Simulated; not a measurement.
# InMoSe3: a trial structure relaxed

Aim: relax InMoSe3 from this start, cubic perovskite type (Pm-3m, No. 221), and see where it ends.

Method: DFT PBE, scalar-relativistic, plane waves, PAW.

1 further run of the same task is left out (for a known fault of the program).

## (1) The starting structure

Symmetry: Pm-3m, No. 221, cubic system. Conventional cell: a = 4.809 Å, b = 4.809 Å, c = 4.809 Å, α = 90.00°, β = 90.00°, γ = 90.00°. In (site symmetry m-3m) is surrounded by 6 Se at 2.40 Å. Mo (site symmetry m-3m) is surrounded by 12 Se at 3.40 Å. Se (site symmetry 4/mmm) has 2 In at 2.40 Å and 4 Mo at 3.40 Å as nearest neighbours.

Structure file:

```cif
data_structure
_symmetry_space_group_name_H-M 'Pm-3m'
_symmetry_Int_Tables_number 221
_cell_length_a 4.8089
_cell_length_b 4.8089
_cell_length_c 4.8089
_cell_angle_alpha 90.000
_cell_angle_beta 90.000
_cell_angle_gamma 90.000
_cell_volume 111.21
loop_
_atom_site_label
_atom_site_type_symbol
_atom_site_symmetry_multiplicity
_atom_site_Wyckoff_symbol
_atom_site_fract_x
_atom_site_fract_y
_atom_site_fract_z
_atom_site_occupancy
In1 In 1 b 0.50000 0.50000 0.50000 1
Mo1 Mo 1 a 0.00000 0.00000 0.00000 1
Se1 Se 3 c 0.00000 0.50000 0.50000 1
```

## (2) Quick check of gap, pressure and forces

The input, input.yaml:

```yaml
crystal:
  lattice:
    - [4.8089400581, 0.0, 0.0]
    - [0.0, 4.8089400581, 0.0]
    - [0.0, 0.0, 4.8089400581]
  atoms:
    - { symbol: In, position: [0.5, 0.5, 0.5] }
    - { symbol: Mo, position: [0.0, 0.0, 0.0], spin: 1.0 }
    - { symbol: Se, position: [0.0, 0.5, 0.5] }
    - { symbol: Se, position: [0.5, 0.0, 0.5] }
    - { symbol: Se, position: [0.5, 0.5, 0.0] }
basis:
  ecutwfc: 420
kpoints:
  mp_grid: { grid: [4, 4, 4] }
hamiltonian:
  xc: pbe
scf:
  occupations: { method: gaussian, width: 0.1 }
  lower_state_search: "off"
output:
  forces: true
  stress: true
  eigenvalues: true
  populations: true
magnetization:
  spin_polarized: true
```

Run with:

```
$ dft run input.yaml --threads 1 --pin off --max-ram 2560MiB --backend cpu --events-out ev --progress --plain --runs-dir out
```

The program printed:

```text
[... 48 lines left out ...]
SCF 1 converged in 15 iterations: F = -26954.838263 eV  dr2 = 1.07e-8
SCF converged after 15 iterations
Magnetization: 3.3279 μB (39.1640 up, 35.8360 down)
Absolute magnetization: 4.7612 μB (∫|ρ↑−ρ↓|, with the PAW one-centre terms)
Spin contamination: 0.5658 ħ² per cell (⟨S²⟩ above its minimum at these occupations)
Per-site moments (μB) at R_I (Å): [(0.008750270838405107, 0.991843886983125), (3.568910480279212, 1.4026790767283828), (-0.15644714330816203, 0.991843886983125), (-0.15644714330816192, 0.991843886983125), (-0.15644714330816176, 0.991843886983125)]
Free energy (F): -26954.838263 eV
Harris-Foulkes:  -26954.838263 eV  (|F-HF|=2.40e-9)
Internal energy: -26954.827169 eV  (E = F + TS)
E sigma→0 (E₀):  -26954.832716 eV
Entropy (-TS):   -0.011094 eV (-2.219 meV/atom)
Fermi energy:    11.089212 eV
--- Per-component energies (eV) ---
  E_band       = -1221.398116
  E_kinetic    = 1051.530647
  E_local      = -9393.811410  (includes V_loc(G=0)·N_el)
  E_nonlocal   = -1270.228515
  E_hartree    = 4404.593019
  E_xc         = -713.576596
  E_vxc        = -625.700753  (∫ρ·V_xc dr)
  E_paw        = -13092.396184  (= ΣΔE_a)
  E_vpaw       = 207.632501  (= ΣTr[D̂ρ^β])
  E_aug_tail   = -0.001695  (compensation charges beyond the density's cutoff)
  E_ewald      = -7940.936436
  E_smearing   = -0.011094  (= −TS)
  E_closure    = 0.000000  (closes the sum)
  Σ components = -26954.838263   (vs F -26954.838263, Δ=0.00e0)
--- Forces (eV/Å), atoms counted from 1 ---
  atom   1  In     0.00000000    -0.00000000     0.00000000
  atom   2  Mo    -0.00000000     0.00000000    -0.00000000
  atom   3  Se    -0.00000000     0.00000000     0.00000000
  atom   4  Se    -0.00000000    -0.00000000    -0.00000000
  atom   5  Se    -0.00000000     0.00000000     0.00000000
  max |Σ_I F_I| component: 2.57e-29 eV/Å
--- Stress (GPa, compression-positive) ---
       18.868132       0.000000       0.000000
        0.000000      18.868132       0.000000
        0.000000       0.000000      18.868132
  P = ⅓ Tr σ = 18.8681 GPa (188.681 kbar)
--- Band table (eV; the first three rows and the last of 20) ---
  k-point 0 ↑: bands = ["-51.0121", "-36.5612", "-36.5594", "-36.5594", "-36.5220", "-36.5220", "-36.5220", "-36.5173", "-36.5173", "-36.5173", "-36.4530", "-36.4530", "-36.4529", "-36.4529", "-36.4529", "-36.4510", "-25.1873", "-25.1873", "-25.1873", "-5.0058", "-5.0058", "-4.0555", "-4.0113", "-4.0113", "-4.0113", "0.0617", "0.0617", "5.1688", "5.1688", "5.1688", "9.2152", "9.5469", "9.5469", "9.6793", "9.6793", "9.6793", "9.7739", "9.7739", "9.7739", "10.1122", "10.1122", "10.1122", "12.3274", "17.5163", "17.5163", "17.5163"]
  k-point 1 ↑: bands = ["-51.0121", "-36.5609", "-36.5594", "-36.5591", "-36.5220", "-36.5213", "-36.5213", "-36.5180", "-36.5180", "-36.5173", "-36.4530", "-36.4530", "-36.4530", "-36.4530", "-36.4528", "-36.4513", "-25.1879", "-25.1872", "-25.1872", "-5.0030", "-4.8987", "-4.0220", "-4.0220", "-4.0110", "-3.7551", "-0.9284", "0.0887", "5.3248", "5.3248", "5.6865", "8.4408", "8.5779", "8.9575", "8.9575", "9.6048", "9.6048", "9.6980", "9.7018", "10.6613", "10.8788", "10.8788", "10.8836", "14.2442", "16.5109", "17.4387", "17.6260"]
  k-point 2 ↑: bands = ["-51.0121", "-36.5606", "-36.5594", "-36.5586", "-36.5220", "-36.5197", "-36.5197", "-36.5196", "-36.5196", "-36.5173", "-36.4530", "-36.4530", "-36.4530", "-36.4530", "-36.4524", "-36.4517", "-25.1885", "-25.1871", "-25.1871", "-5.0003", "-4.8144", "-4.0325", "-4.0325", "-4.0108", "-3.0009", "-2.2255", "0.1164", "5.4991", "5.4991", "6.4336", "7.3175", "7.9502", "8.8129", "8.8129", "9.0515", "9.0515", "9.7169", "9.8624", "11.3599", "11.5250", "11.5250", "13.6951", "13.8199", "15.9616", "17.0699", "17.0699"]
  k-point 9 ↓: bands = ["-48.8060", "-36.5796", "-36.5796", "-36.5796", "-36.5470", "-36.5470", "-36.5470", "-36.5463", "-36.5463", "-36.5463", "-36.4921", "-36.4917", "-36.4917", "-36.4917", "-36.4911", "-36.4911", "-22.7293", "-22.7293", "-22.7293", "-4.4970", "-4.4970", "-4.0509", "-4.0509", "-4.0509", "-2.2729", "-2.2729", "-2.2729", "1.3921", "6.6880", "6.6880", "6.6880", "11.1099", "11.1099", "11.3239", "11.3239", "11.3239", "12.0338", "12.3578", "12.3578", "12.3578", "12.6991", "12.6991", "15.3266", "15.3266", "15.3266", "19.9966"]
--- Löwdin populations: 5 sites ---
  site symbol       q [e]    m [muB]
     0     In     12.6774     0.0450
     1     Mo     13.2885     4.0354
     2     Se     16.2485    -0.2685
     3     Se     16.2485    -0.2685
     4     Se     16.2485    -0.2685
  spilling = 0.003847 (of n_electrons = 75.000000)
```

Run time: 18 s. Hardware: 1 thread of Intel Xeon at 2.50GHz (Skylake/Cascade Lake), shared host; peak memory 0.46 GiB.

By site:

```csv
atom,moment in the atom's sphere (μB),Löwdin electrons
In1,0.01,12.68
Mo2,3.57,13.29
Se3,-0.16,16.25
Se4,-0.16,16.25
Se5,-0.16,16.25
```

The Löwdin counts miss 0.29 of the 75 electrons, which the atomic orbitals do not span, so they are no charges.

The probe gives pressure 18.9 GPa, largest force 0.00 eV/Å, gap on this mesh none (metal). With stress or forces this large, a rough relaxation on a coarse mesh goes ahead of the careful one.

## (3) A loose first relaxation

The input, input.yaml:

```yaml
crystal:
  lattice:
    - [4.8089400581, 0.0, 0.0]
    - [0.0, 4.8089400581, 0.0]
    - [0.0, 0.0, 4.8089400581]
  atoms:
    - { symbol: In, position: [0.5, 0.5, 0.5] }
    - { symbol: Mo, position: [0.0, 0.0, 0.0], spin: 3.93 }
    - { symbol: Se, position: [0.0, 0.5, 0.5], spin: -0.17 }
    - { symbol: Se, position: [0.5, 0.0, 0.5], spin: -0.17 }
    - { symbol: Se, position: [0.5, 0.5, 0.0], spin: -0.17 }
basis:
  ecutwfc: 420
kpoints:
  mp_grid: { grid: [4, 4, 4] }
hamiltonian:
  xc: pbe
scf:
  occupations: { method: gaussian, width: 0.1 }
  lower_state_search: "off"
output:
  forces: true
  stress: true
  eigenvalues: true
  populations: true
magnetization:
  spin_polarized: true
relax:
  adjacent_minimum: "off"
  f_tol: 0.04
  max_steps: 70
  cell: { stress_tol: 0.4 }
```

Run with:

```
$ dft run input.yaml --threads 1 --pin off --max-ram 2560MiB --backend cpu --events-out ev --progress --plain --runs-dir out
```

The program printed:

```text
Warning: RAYON_NUM_THREADS=1 ignored (pool sized by the plan → 1); use --threads N
Engine: dft, x86_64-unknown-linux-gnu
Pseudopotentials: kind: paw
Pseudopotential: In, paw, valence charge 13, recommended cutoff 420 eV (normal), In.paw
Pseudopotential: Mo, paw, valence charge 14, recommended cutoff 420 eV (normal), Mo.paw
Pseudopotential: Se, paw, valence charge 16, recommended cutoff 420 eV (normal), Se.paw
Functional definition: PBE
  parameter kappa = 0.804
  parameter beta = 0.06672455060314922
  exchange = pbe_x(kappa = kappa, mu = beta*pi^2/3)
  correlation = pbe_c(beta = beta)
Crystal: 5 atoms, lattice volume = 111.211 Å³
Basis set: ecut = 420 eV, 2109 PW (Γ), exchange–correlation on 72×72×72 points (8 copies of the dense FFT grid, shifted against one another)
Bands: 48, of which v1, the nominal top of the filled ones, is band 38 counted from 1 (37 counted from 0)
Symmetry: 48 space group operations
Space group: Pm-3m (ITA 221), of the structure as read, at distance tolerance 4.8e-5 Å
Magnetic group: BNS 221.92 (UNI 1594), of the structure as read, at distance tolerance 4.8e-5 Å
k-points: 10 of 64
Non-local potential: In, projectors of the file, l = 0: 2, l = 1: 2, l = 2: 2, l = 3: 2
Non-local potential: Mo, projectors of the file, l = 0: 3, l = 1: 2, l = 2: 2, l = 3: 1
Non-local potential: Se, projectors of the file, l = 0: 2, l = 1: 2, l = 2: 3, l = 3: 1
PAW form: soft (Blöchl's): semilocal exchange-correlation on the pseudo side does not see the compensation charge
PAW one-centre angular grid: In, 590 points (default); XC on 64 Gauss nodes
PAW one-centre angular grid: Mo, 590 points (default); XC on 64 Gauss nodes
PAW one-centre angular grid: Se, 590 points (default); XC on 64 Gauss nodes
Initial density: superposition of atomic densities (chi_scale 0.1, normalization cell, long waves kept (reshape's long-wave potential 0.01 eV rms))
Starting moments: Σ|m| = 4.44 μB on 4 of 5 sites
Initial wavefunctions: pseudopotential atomic-orbital guess
Functional: x = pbe(κ = 0.804, μ = 0.2195149727645171), c = pbe(β = 0.06672455060314922)
SCF iter   1: F=—  HF=-26958.126948 eV  |F-HF|=—  |Δ(HF+E_count)|=         —  Δρ=9.28e-2 (↑9.28e-2 ↓4.13e-2)  dr2=2.82e1  dr2_m=3.10e0  M=2.140 μB ∫|m|=2.529 μB  β_m=0.30  ethr=3.10e-3  ⟨swp⟩=6.5  Hψ=3486  notcnv=0
preconditioner: auto → Kerker (q_TF=auto, 2.555 Å⁻¹)  [metal: Δε(μ)=0.023 eV  Ē_g=12.939 eV  σ=0.100 eV  W_gap=0.13  n_scr=26 (ndim 8)  ℏωp=21.4 eV  f_vac=0.000  D(μ)=6.07/eV (n_scr^D=56)]
spin=Collinear: Kerker preconditioning applied to the charge; magnetization (m = ρ↑ − ρ↓) channel mixes plain (no charge-response kernel on spin).
SCF iter   2: F=—  HF=-26955.238494 eV  |F-HF|=—  |Δ(HF+E_count)|=    2.89e0  Δρ=4.05e-2 (↑4.05e-2 ↓3.06e-2)  dr2=6.63e0  dr2_m=8.13e-1  M=2.786 μB ∫|m|=3.458 μB  β_m=0.30  ethr=3.10e-3  ⟨swp⟩=2.5  Hψ=1528  notcnv=0  defer=69
SCF iter   3: F=—  HF=-26954.720591 eV  |F-HF|=—  |Δ(HF+E_count)|=   5.18e-1  Δρ=2.21e-2 (↑1.68e-2 ↓2.21e-2)  dr2=9.09e-1  dr2_m=2.31e-1  M=3.356 μB ∫|m|=4.240 μB  β_m=0.30  ethr=3.10e-3  ⟨swp⟩=2.2  Hψ=1391  notcnv=0  defer=72
SCF iter   4: F=—  HF=-26955.408442 eV  |F-HF|=—  |Δ(HF+E_count)|=   6.88e-1  Δρ=3.71e-2 (↑3.71e-2 ↓1.75e-2)  dr2=6.67e0  dr2_m=3.47e-1  M=2.782 μB ∫|m|=3.535 μB  β_m=0.30  ethr=1.21e-3  ⟨swp⟩=2.9  Hψ=1968  notcnv=0  defer=67
SCF iter   5: F=—  HF=-26954.704168 eV  |F-HF|=—  |Δ(HF+E_count)|=   7.04e-1  Δρ=1.04e-2 (↑1.04e-2 ↓8.05e-3)  dr2=1.78e-2  dr2_m=8.35e-2  M=3.326 μB ∫|m|=4.284 μB  β_m=1.00  ethr=1.21e-3  ⟨swp⟩=2.8  Hψ=1436  notcnv=0  defer=72
SCF iter   6: F=—  HF=-26954.824946 eV  |F-HF|=—  |Δ(HF+E_count)|=   1.21e-1  Δρ=3.93e-3 (↑3.93e-3 ↓2.09e-3)  dr2=1.22e-2  dr2_m=7.70e-3  M=3.365 μB ∫|m|=4.590 μB  β_m=1.00  ethr=2.38e-5  ⟨swp⟩=2.0  Hψ=1930  notcnv=0  defer=70
SCF iter   7: F=—  HF=-26954.848229 eV  |F-HF|=—  |Δ(HF+E_count)|=   2.33e-2  Δρ=3.87e-3 (↑3.87e-3 ↓2.60e-3)  dr2=9.69e-2  dr2_m=2.14e-3  M=3.285 μB ∫|m|=4.655 μB  β_m=0.30  ethr=1.63e-5  ⟨swp⟩=2.0  Hψ=1721  notcnv=0  defer=70
Mixer restart at iter 7: flushing history
spin-set hold released at iteration 7 (site moments contracting): the magnetisation degrees of freedom join the quasi-Newton model from the next iteration; the mixer history was flushed
SCF iter   8: F=—  HF=-26954.838356 eV  |F-HF|=—  |Δ(HF+E_count)|=   9.87e-3  Δρ=1.50e-3 (↑7.42e-4 ↓1.50e-3)  dr2=1.04e-2  dr2_m=4.53e-4  M=3.325 μB ∫|m|=4.706 μB  β_m=0.39  ethr=1.63e-5  ⟨swp⟩=2.0  Hψ=1159  notcnv=0  defer=70
SCF iter   9: F=—  HF=-26954.837588 eV  |F-HF|=—  |Δ(HF+E_count)|=   7.68e-4  Δρ=7.67e-4 (↑5.65e-4 ↓7.67e-4)  dr2=4.03e-4  dr2_m=4.08e-4  M=3.335 μB ∫|m|=4.744 μB  β_m=0.61  ethr=1.38e-5  ⟨swp⟩=1.4  Hψ=992  notcnv=0  defer=70
SCF iter  10: F=—  HF=-26954.838248 eV  |F-HF|=—  |Δ(HF+E_count)|=   6.60e-4  Δρ=3.69e-4 (↑3.69e-4 ↓1.77e-4)  dr2=1.76e-4  dr2_m=6.41e-5  M=3.333 μB ∫|m|=4.779 μB  β_m=0.65  ethr=5.37e-7  ⟨swp⟩=2.0  Hψ=1686  notcnv=0  defer=70
SCF iter  11: F=—  HF=-26954.838300 eV  |F-HF|=—  |Δ(HF+E_count)|=   5.20e-5  Δρ=9.42e-5 (↑9.42e-5 ↓8.71e-5)  dr2=2.08e-5  dr2_m=5.65e-6  M=3.329 μB ∫|m|=4.788 μB  β_m=0.83  ethr=2.35e-7  ⟨swp⟩=2.4  Hψ=1373  notcnv=0  defer=70
SCF iter  12: F=—  HF=-26954.838263 eV  |F-HF|=—  |Δ(HF+E_count)|=   3.71e-5  Δρ=5.76e-5 (↑5.76e-5 ↓2.25e-5)  dr2=1.28e-5  dr2_m=9.77e-7  M=3.327 μB ∫|m|=4.795 μB  β_m=0.91  ethr=2.77e-8  ⟨swp⟩=2.5  Hψ=1678  notcnv=0  defer=70
SCF iter  13: F=—  HF=-26954.838263 eV  |F-HF|=—  |Δ(HF+E_count)|=   7.14e-7  Δρ=1.92e-5 (↑1.92e-5 ↓7.37e-6)  dr2=1.27e-6  dr2_m=1.30e-7  M=3.328 μB ∫|m|=4.795 μB  β_m=0.96  ethr=1.70e-8  ⟨swp⟩=1.2  Hψ=894  notcnv=0  defer=70
SCF iter  14: F=-26954.838263 eV  HF=-26954.838263 eV  |F-HF|=4.98e-9  |Δ(HF+E_count)|=   5.09e-8  Δρ=2.68e-6 (↑2.60e-6 ↓2.68e-6)  dr2=2.07e-8  dr2_m=3.94e-9  M=3.328 μB ∫|m|=4.795 μB  ethr=1.33e-10  ⟨swp⟩=9.8  Hψ=3963  notcnv=0
SCF 1 converged in 14 iterations: F = -26954.838263 eV  dr2 = 2.07e-8
relax step   1: F+E_penalty+E_count = -26954.83826264 eV  Δ(F+E_penalty+E_count) = +0.000e0 eV  max|allowed force component| = 3.706e-28 eV/Å  Δτ_max = 0.0000 Å  P = +18.868 GPa  Ω = 111.211 Å³  (14 SCF iters, dr2 threshold 1.00e-7 eV, accepted)
[... 17 lines left out ...]
relax step   2: F+E_penalty+E_count = -26956.05551786 eV  Δ(F+E_penalty+E_count) = -1.217e0 eV  max|allowed force component| = 1.583e-29 eV/Å  Δτ_max = 0.0000 Å  P = +5.636 GPa  Ω = 128.281 Å³  energy of the carried Pulay correction = -4.499e-3 eV  (8 SCF iters, dr2 threshold 5.00e-7 eV, accepted)
[... 13 lines left out ...]
relax step   3: F+E_penalty+E_count = -26956.25047951 eV  Δ(F+E_penalty+E_count) = -1.950e-1 eV  max|allowed force component| = 1.014e-29 eV/Å  Δτ_max = 0.0000 Å  P = +1.650 GPa  Ω = 137.236 Å³  energy of the carried Pulay correction = -6.613e-3 eV  (7 SCF iters, dr2 threshold 5.00e-7 eV, accepted)
[... 14 lines left out ...]
relax step   4: F+E_penalty+E_count = -26956.27313717 eV  Δ(F+E_penalty+E_count) = -2.266e-2 eV  max|allowed force component| = 3.249e-30 eV/Å  Δτ_max = 0.0000 Å  P = -0.184 GPa  Ω = 142.683 Å³  energy of the carried Pulay correction = -7.827e-3 eV  (8 SCF iters, dr2 threshold 5.00e-7 eV, accepted)
[... 14 lines left out ...]
relax step   5: F+E_penalty+E_count = -26956.28052848 eV  Δ(F+E_penalty+E_count) = -7.391e-3 eV  max|allowed force component| = 8.473e-30 eV/Å  Δτ_max = 0.0000 Å  P = -0.137 GPa  Ω = 142.683 Å³  stress off target by 1.37e-1 GPa  SCF on the basis re-selected at this cell (its energy is not comparable with the rows above)  (8 SCF iters)
basis re-selected at this cell: Δ(F+E_penalty+E_count) = -7.391e-3 eV, ΔP = +0.047 GPa vs the last step (what re-selecting the basis moved, of the pressure what is left beyond the Pulay correction that the steps carried, after the strain that the cell walked since its last selection, with what the two solves' SCF thresholds leave and, on support functions, any second-order correction that the steps lacked; it is no measure of the basis error at this ecutwfc). This SCF's stress stands 1.37e-1 GPa from its target on what of the cell is left free (relax.cell.stress_tol is 4.00e-1 GPa) and its largest allowed force component is 8.47e-30 eV/Å (relax.f_tol is 4.00e-2 eV/Å): within both
SCF converged after 8 iterations
Magnetization: 3.2483 μB (39.1241 up, 35.8759 down)
Absolute magnetization: 5.5381 μB (∫|ρ↑−ρ↓|, with the PAW one-centre terms)
Spin contamination: 0.9260 ħ² per cell (⟨S²⟩ above its minimum at these occupations)
Per-site moments (μB) at R_I (Å): [(0.019237734820064127, 1.0777490288341618), (4.015607895662974, 1.5241672934117039), (-0.2626712534897279, 1.0777490288341622), (-0.26267125348972775, 1.0777490288341618), (-0.26267125348972736, 1.0777490288341622)]
Free energy (F): -26956.280528 eV
Harris-Foulkes:  -26956.280528 eV  (|F-HF|=5.17e-10)
Internal energy: -26956.261514 eV  (E = F + TS)
E sigma→0 (E₀):  -26956.271021 eV
Entropy (-TS):   -0.019015 eV (-3.803 meV/atom)
Fermi energy:    7.260780 eV
--- Per-component energies (eV) ---
  E_band       = -1459.126996
  E_kinetic    = 1034.706927
  E_local      = -10415.029034  (includes V_loc(G=0)·N_el)
  E_nonlocal   = -1268.705662
  E_hartree    = 4800.453547
  E_xc         = -704.893430
  E_vxc        = -614.035346  (∫ρ·V_xc dr)
  E_paw        = -13094.811327  (= ΣΔE_a)
  E_vpaw       = 203.028502  (= ΣTr[D̂ρ^β])
  E_aug_tail   = -0.001688  (compensation charges beyond the density's cutoff)
  E_ewald      = -7307.980847
  E_smearing   = -0.019015  (= −TS)
  E_closure    = -0.000000  (closes the sum)
  Σ components = -26956.280528   (vs F -26956.280528, Δ=0.00e0)
--- Forces (eV/Å), atoms counted from 1 ---
  atom   1  In    -0.00000000     0.00000000    -0.00000000
  atom   2  Mo     0.00000000    -0.00000000     0.00000000
  atom   3  Se     0.00000000    -0.00000000     0.00000000
  atom   4  Se     0.00000000     0.00000000     0.00000000
  atom   5  Se     0.00000000    -0.00000000    -0.00000000
  max |Σ_I F_I| component: 1.02e-29 eV/Å
--- Stress (GPa, compression-positive) ---
       -0.136844       0.000000      -0.000000
        0.000000      -0.136844      -0.000000
       -0.000000      -0.000000      -0.136844
  P = ⅓ Tr σ = -0.1368 GPa (-1.368 kbar)
--- Band table (eV; the first three rows and the last of 20) ---
  k-point 0 ↑: bands = ["-54.5853", "-39.8353", "-39.8347", "-39.8347", "-39.8154", "-39.8154", "-39.8154", "-39.8140", "-39.8140", "-39.8140", "-39.7785", "-39.7785", "-39.7785", "-39.7784", "-39.7784", "-39.7778", "-28.7845", "-28.7845", "-28.7845", "-7.5466", "-7.5466", "-7.0382", "-7.0382", "-7.0382", "-5.9934", "-3.6484", "-3.6484", "2.9797", "2.9797", "2.9797", "5.5678", "6.0883", "6.0883", "6.1991", "6.1991", "6.1991", "6.6109", "6.6109", "6.6109", "6.7465", "6.7465", "6.7465", "7.4072", "13.8525", "13.8525", "13.8525", "13.8789", "13.8789"]
[... 3 lines left out ...]
--- Relaxed structure (4 steps of the walk, 4 accepted, 1 SCFs on fresh bases) ---
  F+E_penalty+E_count = -26956.28052848 eV   max|allowed force component| = 8.473e-30 eV/Å   (the final SCF, on the basis selected at the relaxed cell)
  cell:  # Å, volume = 142.6826 Å³
    - [5.225449836771696, -9.469155559903908e-34, -2.3111159332646827e-33]
    - [1.1074097180226604e-33, 5.225449836771694, 0.0]
    - [-2.0543252740130515e-33, 0.0, 5.225449836771696]
  atoms:
    - { symbol: In, position: [0.5, 0.5, 0.5] }
    - { symbol: Mo, position: [1.0145733710297056e-34, 1.0679719694949818e-34, 1.3883635603435465e-34] }
    - { symbol: Se, position: [-4.859272461199304e-34, 0.5, 0.5] }
    - { symbol: Se, position: [0.5, -2.9369229161117217e-34, 0.5] }
    - { symbol: Se, position: [0.5, 0.5, -4.485482271879392e-34] }
--- Löwdin populations: 5 sites ---
  site symbol       q [e]    m [muB]
     0     In     12.6917     0.0523
     1     Mo     13.2187     4.3922
     2     Se     16.2913    -0.4140
     3     Se     16.2913    -0.4140
     4     Se     16.2913    -0.4140
  spilling = 0.002875 (of n_electrons = 75.000000)
```

It took 87 s on 1 thread of Intel Xeon at 2.50GHz (Skylake/Cascade Lake), shared host; peak memory 0.52 GiB.

Step by step:

| step | energy from step 1 (eV/cell) | largest force component (eV/Å) | pressure (GPa) | volume (Å³) |
| --- | --- | --- | --- | --- |
| 1 | 0.0000 | 0.0000 | 18.87 | 111.21 |
| 2 | -1.2173 | 0.0000 | 5.64 | 128.28 |
| 3 | -1.4122 | 0.0000 | 1.65 | 137.24 |
| 4 | -1.4349 | 0.0000 | -0.18 | 142.68 |
| 5 | -1.4423 | 0.0000 | -0.14 | 142.68 |

Step 1 is the start. Step 5 repeats the geometry before it on a plane-wave basis chosen anew for that cell, so its energy need not be comparable with the rows above.

|  | before | after | change |
| --- | --- | --- | --- |
| a (Å) | 4.809 | 5.225 | +8.7 % |
| b (Å) | 4.809 | 5.225 | +8.7 % |
| c (Å) | 4.809 | 5.225 | +8.7 % |
| volume (Å³/atom) | 22.24 | 28.54 | +28.3 % |
| shortest distance (Å) | 2.404 | 2.613 | +8.7 % |
| space group (0.01 Å) | Pm-3m | Pm-3m | same |

The run keeps the 48 symmetry operations of the start, so it could not have lowered the symmetry.

Per atom:

```csv
atom,moment in the atom's sphere (μB),Löwdin electrons
In1,0.02,12.69
Mo2,4.02,13.22
Se3,-0.26,16.29
Se4,-0.26,16.29
Se5,-0.26,16.29
```

The Löwdin counts miss 0.22 of the 75 electrons, which the atomic orbitals do not span, so they are no charges.

(Continued in part 2 of 2.)
